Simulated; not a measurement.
# TlTe2: which structure is lowest, part 2 of 3

2 trial structures of TlTe2 are relaxed, then compared.

DFT PBE, scalar-relativistic, plane waves, PAW.

## (4) Second relaxation, mesh chosen anew (candidate A)

Contents of input.yaml:

```yaml
crystal:
  lattice:
    - [-2.3189947123, 2.3189947123, 5.1646426759]
    - [2.3189947123, -2.3189947123, 5.1646426759]
    - [2.3189947123, 2.3189947123, -5.1646426759]
  atoms:
    - { symbol: Tl, position: [0.0, 0.0, 0.0] }
    - { symbol: Te, position: [0.632196104, 0.632196104, 0.0] }
    - { symbol: Te, position: [0.367803896, 0.367803896, 0.0] }
basis:
  ecutwfc: 420
kpoints:
  mp_grid: { grid: [14, 14, 14] }
hamiltonian:
  xc: pbe
scf:
  occupations: { method: gaussian, width: 0.1 }
output:
  forces: true
  stress: true
  eigenvalues: true
relax:
  adjacent_minimum: "off"
  f_tol: 0.01
  max_steps: 80
  cell: { stress_tol: 0.05 }
```

Launch:

```console
> dft run input.yaml --threads 1 --pin off --max-ram 2560MiB --backend cpu --events-out ev --progress --plain --runs-dir out
```

Log (excerpt; [...] marks lines left out):

```text
Warning: RAYON_NUM_THREADS=1 ignored (pool sized by the plan → 1); use --threads N
[...]
Pseudopotentials: kind: paw
Pseudopotential: Tl, paw, valence charge 13, recommended cutoff 420 eV (normal), Tl.paw
Pseudopotential: Te, paw, valence charge 16, recommended cutoff 420 eV (normal), Te.paw
Functional definition: PBE
[...]
Crystal: 3 atoms, lattice volume = 111.096 Å³
[...]
  F+E_penalty+E_count = -25404.11222709 eV   max|allowed force component| = 1.586e-3 eV/Å   (the final SCF, on the basis selected at the relaxed cell)
  cell:  # Å, volume = 111.0963 Å³
    - [-2.3189947123, 2.3189947123, 5.1646426759]
    - [2.3189947123, -2.3189947123, 5.1646426759]
    - [2.3189947123, 2.3189947123, -5.1646426759]
  atoms:
    - { symbol: Tl, position: [0.0, 0.0, 0.0] }
    - { symbol: Te, position: [0.632196104, 0.632196104, 0.0] }
    - { symbol: Te, position: [0.367803896, 0.367803896, 0.0] }
```

Wall time 58 s (1 thread of Intel Xeon at 2.60GHz (Ice Lake), shared host); peak memory 0.86 GiB.

Relaxation path:

```
step  E - E(step 1) (eV/cell)  largest force component (eV/Å)  pressure (GPa)  volume (Å³)
   1                   0.0000                          0.0016            0.00       111.10
   2                   0.0000                          0.0016            0.00       111.10
```

Step 1 is the start. Step 2 repeats the geometry before it on a plane-wave basis chosen anew for that cell, so its energy need not be comparable with the rows above.

Lengths and angles in the start's conventional setting:

|  | before | after | change |
| --- | --- | --- | --- |
| a (Å) | 4.638 | 4.638 | 0.0 % |
| b (Å) | 4.638 | 4.638 | 0.0 % |
| c (Å) | 10.329 | 10.329 | 0.0 % |
| volume (Å³/atom) | 37.03 | 37.03 | 0.0 % |
| shortest distance (Å) | 2.731 | 2.731 | 0.0 % |
| space group (0.01 Å) | I4/mmm | I4/mmm | same |

The run keeps the 16 symmetry operations of the start, so it could not have lowered the symmetry.

## (5) Candidate B: YCd2 type (P-3m1, No. 164)

The structure is trigonal, space group P-3m1 (No. 164). The conventional cell has a = 5.294 Å, b = 5.294 Å, c = 3.797 Å, α = 90.00°, β = 90.00°, γ = 120.00°. Around Tl (site symmetry -3m) lie 12 Te at 3.56 to 3.64 Å and 2 Tl at 3.80 Å. Te (site symmetry 3m) is surrounded by 5 Te at 3.06 to 3.80 Å and 6 Tl at 3.56 to 3.64 Å.

```cif
data_structure
_symmetry_space_group_name_H-M 'P-3m1'
_symmetry_Int_Tables_number 164
_cell_length_a 5.2945
_cell_length_b 5.2945
_cell_length_c 3.7968
_cell_angle_alpha 90.000
_cell_angle_beta 90.000
_cell_angle_gamma 120.000
_cell_volume 92.17
loop_
_atom_site_label
_atom_site_type_symbol
_atom_site_symmetry_multiplicity
_atom_site_Wyckoff_symbol
_atom_site_fract_x
_atom_site_fract_y
_atom_site_fract_z
_atom_site_occupancy
Tl1 Tl 1 a 0.00000 0.00000 0.00000 1
Te1 Te 2 d 0.33333 0.66667 0.47830 1
```

## (6) Probe: one point at the start (candidate B)

Contents of input.yaml:

```yaml
crystal:
  lattice:
    - [5.2944763425, 0.0, 0.0]
    - [-2.6472381712, 4.5851510124, 0.0]
    - [0.0, 0.0, 3.7967953982]
  atoms:
    - { symbol: Tl, position: [0.0, 0.0, 0.0] }
    - { symbol: Te, position: [0.3333333333, 0.6666666667, 0.4783] }
    - { symbol: Te, position: [0.6666666667, 0.3333333333, 0.5217] }
basis:
  ecutwfc: 420
kpoints:
  mp_grid: { grid: [6, 6, 6] }
hamiltonian:
  xc: pbe
scf:
  occupations: { method: gaussian, width: 0.1 }
  lower_state_search: "off"
output:
  forces: true
  stress: true
  eigenvalues: true
```

Launch:

```console
> dft run input.yaml --threads 1 --pin off --max-ram 2560MiB --backend cpu --events-out ev --progress --plain --runs-dir out
```

Log (excerpt; [...] marks lines left out):

```text
Warning: RAYON_NUM_THREADS=1 ignored (pool sized by the plan → 1); use --threads N
[...]
[... 4 set-up lines as earlier in the session ...]
[...]
Crystal: 3 atoms, lattice volume = 92.171 Å³
[...]
Fermi energy:    9.736565 eV
[...]
--- Forces (eV/Å), atoms counted from 1 ---
  atom   1  Tl     0.00000000     0.00000000    -0.00000000
  atom   2  Te     0.00000000    -0.00000000    -0.01461175
  atom   3  Te    -0.00000000     0.00000000     0.01461175
[...]
--- Stress (GPa, compression-positive) ---
        2.852080       0.000000      -0.000000
        0.000000       2.852080      -0.000000
       -0.000000      -0.000000       3.303475
  P = ⅓ Tr σ = 3.0025 GPa (30.025 kbar)
--- Band table (eV; the first three rows and the last of 34) ---
[... band rows left out ...]
[...]
```

Run time: 3.6 s. Hardware: 1 thread of Intel Xeon at 2.60GHz (Ice Lake), shared host; peak memory 0.43 GiB.

From the probe: pressure 3.0 GPa, largest force 0.01 eV/Å, gap on this mesh none (metal). By this gap the next run takes a mesh of 12×12×12.

## (7) Full relaxation (candidate B)

input.yaml, as its differences from that of step 6:

```diff
@@ -12,3 +12,3 @@
 kpoints:
-  mp_grid: { grid: [6, 6, 6] }
+  mp_grid: { grid: [12, 12, 12] }
 hamiltonian:
@@ -17,3 +17,2 @@
   occupations: { method: gaussian, width: 0.1 }
-  lower_state_search: "off"
 output:
@@ -22 +21,6 @@
   eigenvalues: true
+relax:
+  adjacent_minimum: "off"
+  f_tol: 0.01
+  max_steps: 80
+  cell: { stress_tol: 0.05 }
```

Launch:

```console
> dft run input.yaml --threads 1 --pin off --max-ram 2560MiB --backend cpu --events-out ev --progress --plain --runs-dir out
```

Log:

```text
Warning: RAYON_NUM_THREADS=1 ignored (pool sized by the plan → 1); use --threads N
[... 9 set-up lines as earlier in the session ...]
Crystal: 3 atoms, lattice volume = 92.171 Å³
Basis set: ecut = 420 eV, 1807 PW (Γ), exchange–correlation on 72×72×54 points (8 copies of the dense FFT grid, shifted against one another)
Bands: 27, of which v1, the nominal top of the filled ones, is band 23 counted from 1 (22 counted from 0)
Symmetry: 12 space group operations
Space group: P-3m1 (ITA 164), of the structure as read, at distance tolerance 4.5e-5 Å
k-points: 193 of 1728
[... 8 set-up lines as earlier in the session ...]
SCF iter   1: F=—  HF=-25403.865189 eV  |F-HF|=—  |Δ(HF+E_count)|=         —  Δρ=2.37e-3  dr2=7.66e-3  ethr=1.77e-3  ⟨swp⟩=6.4  Hψ=23123  notcnv=0
preconditioner: auto → Kerker (q_TF=auto, 2.421 Å⁻¹)  [metal: Δε(μ)=0.025 eV  Ē_g=10.301 eV  σ=0.100 eV  W_gap=0.14  n_scr=26 (ndim 8)  ℏωp=19.3 eV  f_vac=0.000  D(μ)=1.92/eV (n_scr^D=8)]
SCF iter   2: F=—  HF=-25403.861207 eV  |F-HF|=—  |Δ(HF+E_count)|=   3.98e-3  Δρ=1.54e-3  dr2=3.87e-3  ethr=1.70e-5  ⟨swp⟩=2.1  Hψ=9274  notcnv=0
SCF iter   3: F=—  HF=-25403.860403 eV  |F-HF|=—  |Δ(HF+E_count)|=   8.03e-4  Δρ=3.83e-4  dr2=1.84e-4  ethr=8.59e-6  ⟨swp⟩=2.0  Hψ=7613  notcnv=0
SCF iter   4: F=—  HF=-25403.860316 eV  |F-HF|=—  |Δ(HF+E_count)|=   8.76e-5  Δρ=2.48e-4  dr2=7.02e-5  ethr=4.08e-7  ⟨swp⟩=2.0  Hψ=8902  notcnv=0
SCF iter   5: F=—  HF=-25403.860304 eV  |F-HF|=—  |Δ(HF+E_count)|=   1.15e-5  Δρ=7.67e-5  dr2=1.05e-5  ethr=1.56e-7  ⟨swp⟩=2.3  Hψ=8863  notcnv=0
SCF iter   6: F=—  HF=-25403.860301 eV  |F-HF|=—  |Δ(HF+E_count)|=   3.09e-6  Δρ=2.94e-5  dr2=9.56e-7  ethr=2.33e-8  ⟨swp⟩=3.0  Hψ=9805  notcnv=0
SCF iter   7: F=-25403.860301 eV  HF=-25403.860301 eV  |F-HF|=5.05e-9  |Δ(HF+E_count)|=   8.38e-8  Δρ=6.63e-6  dr2=4.38e-8  ethr=2.22e-10  ⟨swp⟩=4.8  Hψ=25850  notcnv=0
SCF 1 converged in 7 iterations: F = -25403.860301 eV  dr2 = 4.38e-8
relax step   1: F+E_penalty+E_count = -25403.86030140 eV  Δ(F+E_penalty+E_count) = +0.000e0 eV  max|allowed force component| = 2.115e-2 eV/Å  Δτ_max = 0.0000 Å  P = +2.809 GPa  Ω = 92.171 Å³  (7 SCF iters, dr2 threshold 1.00e-7 eV, accepted)
Crystal: 3 atoms, lattice volume = 99.232 Å³
Basis set: ecut = 420 eV, 1915 PW (Γ), exchange–correlation on 72×72×54 points (8 copies of the dense FFT grid, shifted against one another)
[... 2 set-up lines as earlier in the session ...]
iter 1 solved again at ethr=2.06e-5 eV; its pass at ethr=3.10e-3 eV (dr2=9.25e-3 eV) is discarded
SCF iter   1: F=—  HF=-25403.922842 eV  |F-HF|=—  |Δ(HF+E_count)|=         —  Δρ=1.66e-3  dr2=9.87e-3  ethr=2.06e-5  ⟨swp⟩=2.0  Hψ=29744  notcnv=0
preconditioner: auto → Kerker (q_TF=auto, 2.391 Å⁻¹)  [metal: Δε(μ)=0.020 eV  Ē_g=10.053 eV  σ=0.100 eV  W_gap=0.11  n_scr=26 (ndim 8)  ℏωp=18.6 eV  f_vac=0.000  D(μ)=2.17/eV (n_scr^D=8)]
SCF iter   2: F=—  HF=-25403.921158 eV  |F-HF|=—  |Δ(HF+E_count)|=   1.68e-3  Δρ=1.09e-3  dr2=4.82e-3  ethr=2.06e-5  ⟨swp⟩=1.0  Hψ=5211  notcnv=0
SCF iter   3: F=—  HF=-25403.919676 eV  |F-HF|=—  |Δ(HF+E_count)|=   1.48e-3  Δρ=2.61e-4  dr2=1.50e-4  ethr=1.07e-5  ⟨swp⟩=2.0  Hψ=6263  notcnv=0
SCF iter   4: F=—  HF=-25403.919663 eV  |F-HF|=—  |Δ(HF+E_count)|=   1.29e-5  Δρ=1.11e-4  dr2=2.24e-5  ethr=3.34e-7  ⟨swp⟩=2.1  Hψ=7198  notcnv=0
SCF iter   5: F=—  HF=-25403.919663 eV  |F-HF|=—  |Δ(HF+E_count)|=   4.55e-7  Δρ=3.12e-5  dr2=1.77e-6  ethr=4.99e-8  ⟨swp⟩=2.7  Hψ=8999  notcnv=0
SCF iter   6: F=-25403.919663 eV  HF=-25403.919664 eV  |F-HF|=6.28e-8  |Δ(HF+E_count)|=   7.26e-8  Δρ=1.05e-5  dr2=2.44e-7  ethr=6.67e-10  ⟨swp⟩=7.2  Hψ=23813  notcnv=0
SCF 2 converged in 6 iterations: F = -25403.919663 eV  dr2 = 2.44e-7
relax step   2: F+E_penalty+E_count = -25403.91966347 eV  Δ(F+E_penalty+E_count) = -5.936e-2 eV  max|allowed force component| = 2.258e-2 eV/Å  Δτ_max = 0.0182 Å  P = +0.061 GPa  Ω = 99.232 Å³  energy of the carried Pulay correction = -1.358e-3 eV  (6 SCF iters, dr2 threshold 3.00e-7 eV, accepted)
Crystal: 3 atoms, lattice volume = 100.040 Å³
iter 1 solved again at ethr=2.65e-6 eV; its pass at ethr=3.10e-3 eV (dr2=1.19e-3 eV) is discarded
SCF iter   1: F=—  HF=-25403.926045 eV  |F-HF|=—  |Δ(HF+E_count)|=         —  Δρ=8.02e-4  dr2=1.09e-3  ethr=2.65e-6  ⟨swp⟩=2.1  Hψ=30504  notcnv=0
preconditioner: auto → Kerker (q_TF=auto, 2.388 Å⁻¹)  [metal: Δε(μ)=0.009 eV  Ē_g=10.062 eV  σ=0.100 eV  W_gap=0.05  n_scr=26 (ndim 8)  ℏωp=18.6 eV  f_vac=0.000  D(μ)=2.27/eV (n_scr^D=8)]
SCF iter   2: F=—  HF=-25403.925821 eV  |F-HF|=—  |Δ(HF+E_count)|=   2.24e-4  Δρ=4.47e-4  dr2=4.13e-4  ethr=2.43e-6  ⟨swp⟩=1.0  Hψ=5229  notcnv=0
SCF iter   3: F=—  HF=-25403.925696 eV  |F-HF|=—  |Δ(HF+E_count)|=   1.24e-4  Δρ=7.63e-5  dr2=2.08e-5  ethr=9.18e-7  ⟨swp⟩=2.0  Hψ=6516  notcnv=0
SCF iter   4: F=—  HF=-25403.925684 eV  |F-HF|=—  |Δ(HF+E_count)|=   1.24e-5  Δρ=3.95e-5  dr2=3.50e-6  ethr=4.63e-8  ⟨swp⟩=2.0  Hψ=7165  notcnv=0
SCF iter   5: F=-25403.925683 eV  HF=-25403.925683 eV  |F-HF|=4.26e-9  |Δ(HF+E_count)|=   3.95e-7  Δρ=1.01e-5  dr2=2.44e-7  ethr=6.67e-10  ⟨swp⟩=5.2  Hψ=23900  notcnv=0
SCF 3 converged in 5 iterations: F = -25403.925683 eV  dr2 = 2.44e-7
relax step   3: F+E_penalty+E_count = -25403.92568348 eV  Δ(F+E_penalty+E_count) = -6.020e-3 eV  max|allowed force component| = 7.142e-4 eV/Å  Δτ_max = 0.0125 Å  P = +0.008 GPa  Ω = 100.040 Å³  energy of the carried Pulay correction = -1.503e-3 eV  (5 SCF iters, dr2 threshold 3.00e-7 eV, accepted)
[... from here on, the SCF cycles and remarks between the steps are left out ...]
relax step   4: F+E_penalty+E_count = -25403.93655362 eV  Δ(F+E_penalty+E_count) = -1.087e-2 eV  max|allowed force component| = 4.792e-2 eV/Å  Δτ_max = 0.0267 Å  P = -0.029 GPa  Ω = 101.287 Å³  energy of the carried Pulay correction = -1.723e-3 eV  (6 SCF iters, dr2 threshold 3.00e-7 eV, accepted)
relax step   5: F+E_penalty+E_count = -25403.95664856 eV  Δ(F+E_penalty+E_count) = -2.009e-2 eV  max|allowed force component| = 1.911e-1 eV/Å  Δτ_max = 0.0087 Å  P = +0.188 GPa  Ω = 103.141 Å³  energy of the carried Pulay correction = -2.043e-3 eV  (6 SCF iters, dr2 threshold 3.00e-7 eV, accepted)
relax step   6: F+E_penalty+E_count = -25404.02751200 eV  Δ(F+E_penalty+E_count) = -7.086e-2 eV  max|allowed force component| = 1.978e-1 eV/Å  Δτ_max = 0.0995 Å  P = -0.007 GPa  Ω = 105.088 Å³  energy of the carried Pulay correction = -2.368e-3 eV  (6 SCF iters, dr2 threshold 3.00e-7 eV, accepted)
relax step   7: F+E_penalty+E_count = -25403.98543055 eV  Δ(F+E_penalty+E_count) = +4.208e-2 eV  max|allowed force component| = 2.673e-1 eV/Å  Δτ_max = 0.1924 Å  P = -1.111 GPa  Ω = 105.749 Å³  energy of the carried Pulay correction = -2.476e-3 eV  (7 SCF iters, dr2 threshold 3.00e-7 eV, rejected (line search))
relax step   8: F+E_penalty+E_count = -25404.03844982 eV  Δ(F+E_penalty+E_count) = -1.094e-2 eV  max|allowed force component| = 9.092e-2 eV/Å  Δτ_max = 0.0888 Å  P = -0.273 GPa  Ω = 103.845 Å³  energy of the carried Pulay correction = -2.161e-3 eV  (11 SCF iters, accepted)
relax step   9: F+E_penalty+E_count = -25404.04008437 eV  Δ(F+E_penalty+E_count) = -1.635e-3 eV  max|allowed force component| = 7.689e-3 eV/Å  Δτ_max = 0.0119 Å  P = +0.516 GPa  Ω = 102.558 Å³  energy of the carried Pulay correction = -1.943e-3 eV  (5 SCF iters, dr2 threshold 3.00e-7 eV, accepted)
relax step  10: F+E_penalty+E_count = -25404.04334355 eV  Δ(F+E_penalty+E_count) = -3.259e-3 eV  max|allowed force component| = 5.423e-3 eV/Å  Δτ_max = 0.0068 Å  P = +0.070 GPa  Ω = 103.665 Å³  energy of the carried Pulay correction = -2.131e-3 eV  (5 SCF iters, dr2 threshold 3.00e-7 eV, accepted)
relax step  11: F+E_penalty+E_count = -25404.04338172 eV  Δ(F+E_penalty+E_count) = -3.817e-5 eV  max|allowed force component| = 2.527e-4 eV/Å  Δτ_max = 0.0027 Å  P = +0.010 GPa  Ω = 103.912 Å³  energy of the carried Pulay correction = -2.172e-3 eV  (5 SCF iters, dr2 threshold 1.39e-8 eV, accepted)
relax step  12: F+E_penalty+E_count = -25404.05097587 eV  Δ(F+E_penalty+E_count) = -7.594e-3 eV  max|allowed force component| = 4.474e-4 eV/Å  Δτ_max = 0.0000 Å  P = +0.157 GPa  Ω = 103.912 Å³  stress off target by 4.11e-1 GPa  SCF on the basis re-selected at this cell (its energy is not comparable with the rows above)  (7 SCF iters)
relax step  13: F+E_penalty+E_count = -25404.05265725 eV  Δ(F+E_penalty+E_count) = -1.681e-3 eV  max|allowed force component| = 4.545e-3 eV/Å  Δτ_max = 0.0015 Å  P = +0.072 GPa  Ω = 104.770 Å³  energy of the carried Pulay correction = -1.440e-4 eV  (5 SCF iters, dr2 threshold 3.00e-7 eV, accepted)
relax step  14: F+E_penalty+E_count = -25404.05312794 eV  Δ(F+E_penalty+E_count) = -4.707e-4 eV  max|allowed force component| = 1.332e-3 eV/Å  Δτ_max = 0.0015 Å  P = +0.008 GPa  Ω = 105.487 Å³  energy of the carried Pulay correction = -2.620e-4 eV  (5 SCF iters, dr2 threshold 9.58e-8 eV, accepted)
iter 1 solved again at ethr=1.86e-7 eV; its pass at ethr=3.10e-3 eV (dr2=8.39e-5 eV) is discarded
SCF iter   1: F=—  HF=-25404.053095 eV  |F-HF|=—  |Δ(HF+E_count)|=         —  Δρ=1.28e-4  dr2=4.93e-7  ethr=1.86e-7  ⟨swp⟩=3.2  Hψ=37195  notcnv=0
preconditioner: auto → Kerker (q_TF=auto, 2.367 Å⁻¹)  [metal: Δε(μ)=0.031 eV  Ē_g=10.086 eV  σ=0.100 eV  W_gap=0.17  n_scr=20 (ndim 8)  ℏωp=18.1 eV  f_vac=0.000  D(μ)=1.79/eV (n_scr^D=8)]
SCF iter   2: F=—  HF=-25404.053306 eV  |F-HF|=—  |Δ(HF+E_count)|=   2.10e-4  Δρ=6.47e-5  dr2=1.33e-7  ethr=1.10e-9  ⟨swp⟩=2.2  Hψ=9205  notcnv=0
SCF iter   3: F=—  HF=-25404.053390 eV  |F-HF|=—  |Δ(HF+E_count)|=   8.42e-5  Δρ=3.24e-6  dr2=7.36e-9  ethr=2.96e-10  ⟨swp⟩=2.0  Hψ=7489  notcnv=0
SCF iter   4: F=—  HF=-25404.053390 eV  |F-HF|=—  |Δ(HF+E_count)|=   1.51e-7  Δρ=1.11e-6  dr2=2.98e-9  ethr=1.63e-11  ⟨swp⟩=2.1  Hψ=6297  notcnv=0
SCF iter   5: F=—  HF=-25404.053390 eV  |F-HF|=—  |Δ(HF+E_count)|=   1.03e-8  Δρ=3.15e-7  dr2=2.74e-10  ethr=6.62e-12  ⟨swp⟩=2.0  Hψ=6918  notcnv=0
SCF iter   6: F=-25404.053390 eV  HF=-25404.053390 eV  |F-HF|=1.46e-11  |Δ(HF+E_count)|=  2.66e-10  Δρ=7.14e-8  dr2=5.00e-12  ethr=1.00e-12  ⟨swp⟩=5.0  Hψ=27315  notcnv=0
SCF 15 converged in 6 iterations: F = -25404.053390 eV  dr2 = 5.00e-12
relax step  15: F+E_penalty+E_count = -25404.05339001 eV  Δ(F+E_penalty+E_count) = -2.621e-4 eV  max|allowed force component| = 1.300e-3 eV/Å  Δτ_max = 0.0000 Å  P = +0.008 GPa  Ω = 105.487 Å³  stress off target by 1.42e-2 GPa  SCF on the basis re-selected at this cell (its energy is not comparable with the rows above)  (6 SCF iters)
basis re-selected at this cell: Δ(F+E_penalty+E_count) = -2.621e-4 eV, ΔP = -0.000 GPa vs the last step (what re-selecting the basis moved, of the pressure what is left beyond the Pulay correction that the steps carried, after the strain that the cell walked since its last selection, with what the two solves' SCF thresholds leave and, on support functions, any second-order correction that the steps lacked; it is no measure of the basis error at this ecutwfc). This SCF's stress stands 1.42e-2 GPa from its target on what of the cell is left free (relax.cell.stress_tol is 5.00e-2 GPa) and its largest allowed force component is 1.30e-3 eV/Å (relax.f_tol is 1.00e-2 eV/Å): within both
SCF converged after 6 iterations
Free energy (F): -25404.053390 eV
Harris-Foulkes:  -25404.053390 eV  (|F-HF|=1.46e-11)
Internal energy: -25404.044442 eV  (E = F + TS)
E sigma→0 (E₀):  -25404.048916 eV
Entropy (-TS):   -0.008948 eV (-2.983 meV/atom)
Fermi energy:    8.094226 eV
--- Per-component energies (eV) ---
  E_band       = -567.783322
  E_kinetic    = 691.431946
  E_local      = -3638.836496  (includes V_loc(G=0)·N_el)
  E_nonlocal   = -303.331316
  E_hartree    = 2030.658194
  E_xc         = -478.379918
  E_vxc        = -348.784026  (∫ρ·V_xc dr)
  E_paw        = -19486.859076  (= ΣΔE_a)
  E_vpaw       = -1029.579534  (= ΣTr[D̂ρ^β])
  E_aug_tail   = -0.000335  (compensation charges beyond the density's cutoff)
  E_ewald      = -4218.727440
  E_smearing   = -0.008948  (= −TS)
  E_closure    = 0.000000  (closes the sum)
  Σ components = -25404.053390   (vs F -25404.053390, Δ=0.00e0)
--- Forces (eV/Å), atoms counted from 1 ---
  atom   1  Tl     0.00000000     0.00000000     0.00000000
  atom   2  Te    -0.00000000    -0.00000000    -0.00129973
  atom   3  Te     0.00000000     0.00000000     0.00129973
  max |Σ_I F_I| component: 1.62e-17 eV/Å
--- Stress (GPa, compression-positive) ---
        0.004239      -0.000000       0.000000
       -0.000000       0.004239       0.000000
        0.000000       0.000000       0.014245
  P = ⅓ Tr σ = 0.0076 GPa (0.076 kbar)
--- Band table (eV; the first three rows and the last of 193) ---
  k-point 0: bands = ["-29.0803", "-29.0803", "-29.0500", "-29.0500", "-28.9228", "-28.9228", "-28.9149", "-28.9149", "-28.8860", "-28.8591", "-4.6564", "-3.2485", "-3.2307", "-3.2307", "-3.2082", "-3.2082", "-0.9745", "2.8628", "4.3869", "4.3869", "5.7975", "6.8852", "6.8852", "8.2021", "12.4978", "12.9150", "13.0670"]
  k-point 1: bands = ["-29.0803", "-29.0803", "-29.0500", "-29.0500", "-28.9228", "-28.9228", "-28.9149", "-28.9149", "-28.8859", "-28.8590", "-4.6386", "-3.2451", "-3.2310", "-3.2310", "-3.2091", "-3.2091", "-0.9756", "2.7840", "4.3956", "4.3956", "5.8383", "6.9318", "6.9318", "8.1568", "12.4457", "12.7234", "12.8441"]
  k-point 2: bands = ["-29.0803", "-29.0803", "-29.0500", "-29.0500", "-28.9229", "-28.9229", "-28.9149", "-28.9149", "-28.8858", "-28.8589", "-4.5887", "-3.2358", "-3.2326", "-3.2326", "-3.2107", "-3.2107", "-0.9809", "2.5814", "4.4194", "4.4194", "5.9589", "7.0673", "7.0673", "8.0133", "11.6987", "12.3153", "12.3153"]
  k-point 192: bands = ["-29.0983", "-29.0655", "-29.0655", "-29.0304", "-28.9246", "-28.9229", "-28.9229", "-28.9148", "-28.8675", "-28.8675", "-3.5027", "-3.5027", "-3.2062", "-3.2062", "-3.1844", "-2.6997", "-2.6997", "2.6360", "3.0865", "4.7029", "4.7029", "7.6323", "7.6323", "9.8383", "10.7575", "11.7209", "11.7209"]
--- Relaxed structure (13 steps of the walk, 12 accepted, 2 SCFs on fresh bases) ---
  F+E_penalty+E_count = -25404.05339001 eV   max|allowed force component| = 1.300e-3 eV/Å   (the final SCF, on the basis selected at the relaxed cell)
  cell:  # Å, volume = 105.4865 Å³
    - [5.211333754168009, -2.8414135841186048e-11, -1.769425800299477e-28]
    - [-2.605666877059397, 4.513147418723031, -2.8095109727517344e-17]
    - [-2.5374706548099613e-28, -2.3264530009569384e-17, 4.485063705554349]
  atoms:
    - { symbol: Tl, position: [7.729328074040269e-34, 3.019011029325902e-35, 1.199340140002785e-18] }
    - { symbol: Te, position: [0.33333333333333337, 0.6666666666666667, 0.43314868979979987] }
    - { symbol: Te, position: [0.6666666666666666, 0.3333333333333333, 0.5668513102002] }
```

It took 5 min on 1 thread of Intel Xeon at 2.60GHz (Ice Lake), shared host; peak memory 0.74 GiB.

Step by step:

```
step  E - E(step 1) (eV/cell)  largest force component (eV/Å)  pressure (GPa)  volume (Å³)
   1                   0.0000                          0.0211            2.81        92.17
   2                  -0.0594                          0.0226            0.06        99.23
   3                  -0.0654                          0.0007            0.01       100.04
   4                  -0.0763                          0.0479           -0.03       101.29
   5                  -0.0963                          0.1911            0.19       103.14
   6                  -0.1672                          0.1978           -0.01       105.09
   7                  -0.1251                          0.2673           -1.11       105.75
   8                  -0.1781                          0.0909           -0.27       103.84
   9                  -0.1798                          0.0077            0.52       102.56
  10                  -0.1830                          0.0054            0.07       103.66
  11                  -0.1831                          0.0003            0.01       103.91
  12                  -0.1907                          0.0004            0.16       103.91
  13                  -0.1924                          0.0045            0.07       104.77
  14                  -0.1928                          0.0013            0.01       105.49
  15                  -0.1931                          0.0013            0.01       105.49
```

Step 1 is the start. Steps 12, 15 each repeat the geometry before them on a plane-wave basis chosen anew, so the energy can jump there without any move. Step 7 was tried and not accepted.

|  | before | after | change |
| --- | --- | --- | --- |
| a (Å) | 5.294 | 5.211 | -1.6 % |
| b (Å) | 5.294 | 5.211 | -1.6 % |
| c (Å) | 3.797 | 4.485 | +18.1 % |
| volume (Å³/atom) | 30.72 | 35.16 | +14.4 % |
| shortest distance (Å) | 3.061 | 3.068 | +0.2 % |
| space group (0.01 Å) | P-3m1 | P-3m1 | same |


The run keeps the 12 symmetry operations of the start, so it could not have lowered the symmetry.

(Part 2 of 3 ends here.)
